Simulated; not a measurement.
# CuS: one candidate structure

Aim: relax CuS from this start, CoSn type (P6/mmm, No. 191), and see where it ends.

Method: DFT PBE, scalar-relativistic, plane waves, PAW.

**1. Starting point**

Symmetry: P6/mmm, No. 191, hexagonal system. Conventional cell: a = 5.195 Å, b = 5.195 Å, c = 4.191 Å, α = 90.00°, β = 90.00°, γ = 120.00°. Cu (site symmetry mmm) has 6 S at 2.58 to 2.60 Å and 4 Cu at 2.60 Å as nearest neighbours. S (site symmetry 6/mmm) is surrounded by 6 Cu at 2.60 Å. S (site symmetry -6m2) has 6 Cu at 2.58 Å as nearest neighbours.

Coordinates:

```cif
data_structure
_symmetry_space_group_name_H-M 'P6/mmm'
_symmetry_Int_Tables_number 191
_cell_length_a 5.1950
_cell_length_b 5.1950
_cell_length_c 4.1914
_cell_angle_alpha 90.000
_cell_angle_beta 90.000
_cell_angle_gamma 120.000
_cell_volume 97.96
loop_
_atom_site_label
_atom_site_type_symbol
_atom_site_symmetry_multiplicity
_atom_site_Wyckoff_symbol
_atom_site_fract_x
_atom_site_fract_y
_atom_site_fract_z
_atom_site_occupancy
Cu1 Cu 3 f 0.50000 0.00000 0.00000 1
S1 S 1 a 0.00000 0.00000 0.00000 1
S2 S 2 d 0.33333 0.66667 0.50000 1
```

**2. Probe: one point at the start**

input.yaml reads:

```yaml
crystal:
  lattice:
    - [5.1949700164, 0.0, 0.0]
    - [-2.5974850082, 4.4989760061, 0.0]
    - [0.0, 0.0, 4.1913962632]
  atoms:
    - { symbol: Cu, position: [0.5, 0.0, 0.0], spin: 1.0 }
    - { symbol: Cu, position: [0.5, 0.5, 0.0], spin: 1.0 }
    - { symbol: Cu, position: [0.0, 0.5, 0.0], spin: 1.0 }
    - { symbol: S, position: [0.0, 0.0, 0.0] }
    - { symbol: S, position: [0.3333333333, 0.6666666667, 0.5] }
    - { symbol: S, position: [0.6666666667, 0.3333333333, 0.5] }
basis:
  ecutwfc: 420
kpoints:
  mp_grid: { grid: [6, 6, 4] }
hamiltonian:
  xc: pbe
scf:
  occupations: { method: gaussian, width: 0.1 }
  lower_state_search: "off"
output:
  forces: true
  stress: true
  eigenvalues: true
  populations: true
magnetization:
  spin_polarized: true
```

Command:

```console
$ dft run input.yaml --threads 1 --pin off --max-ram 2560MiB --backend cpu --events-out ev --progress --plain --runs-dir out
```

Log, cut to the lines that bear on the results:

```text
[...]
SCF converged after 27 iterations
Magnetization: -0.0009 μB (37.4996 up, 37.5004 down)
Absolute magnetization: 0.0009 μB (∫|ρ↑−ρ↓|, with the PAW one-centre terms)
Spin contamination: 0.0000 ħ² per cell (⟨S²⟩ above its minimum at these occupations)
Per-site moments (μB) at R_I (Å): [(-3.8955030949573534e-5, 1.0630123224344394), (-3.895503094840917e-5, 1.0630123224344397), (-3.895503094863271e-5, 1.0630123224344394), (-0.00012462787230630432, 1.0714625658823975), (-0.00024702120504990126, 1.0630123224344394), [...]
Free energy (F): -22579.997798 eV
[...]
E sigma→0 (E₀):  -22579.979712 eV
Entropy (-TS):   -0.036171 eV (-6.029 meV/atom)
Fermi energy:    9.498677 eV
[...]
  atom   4  S     -0.00000000    -0.00000000     0.00000000
  atom   5  S     -0.00000000    -0.00000000    -0.00000000
  atom   6  S      0.00000000     0.00000000     0.00000000
[...]
--- Stress (GPa, compression-positive) ---
       -1.775298       0.000000       0.000000
        0.000000      -1.775298      -0.000000
        0.000000      -0.000000      -8.957487
  P = ⅓ Tr σ = -4.1694 GPa (-41.694 kbar)
--- Band table (eV; the first three rows and the last of 42) ---
[...]
--- Löwdin populations: 6 sites ---
  site symbol       q [e]    m [muB]
     0     Cu     18.3545    -0.0000
     1     Cu     18.3545    -0.0000
     2     Cu     18.3545    -0.0000
     3      S      6.6789    -0.0002
     4      S      6.3829    -0.0003
     5      S      6.3829    -0.0003
  spilling = 0.006559 (of n_electrons = 75.000000)
```

It took 43 s on 1 thread of Arm Neoverse V1, shared host; peak memory 0.43 GiB.

Per atom:

| atom | Löwdin electrons |
| --- | --- |
| Cu1 | 18.35 |
| Cu2 | 18.35 |
| Cu3 | 18.35 |
| S4 | 6.68 |
| S5 | 6.38 |
| S6 | 6.38 |

The Löwdin counts miss 0.49 of the 75 electrons, which the atomic orbitals do not span, so they are no charges.

From the probe: pressure -4.2 GPa, largest force 0.00 eV/Å, gap on this mesh none (metal). Stress or forces are large, so a loose relaxation on a coarse mesh comes first.

(Continued in part 2 of 3.)
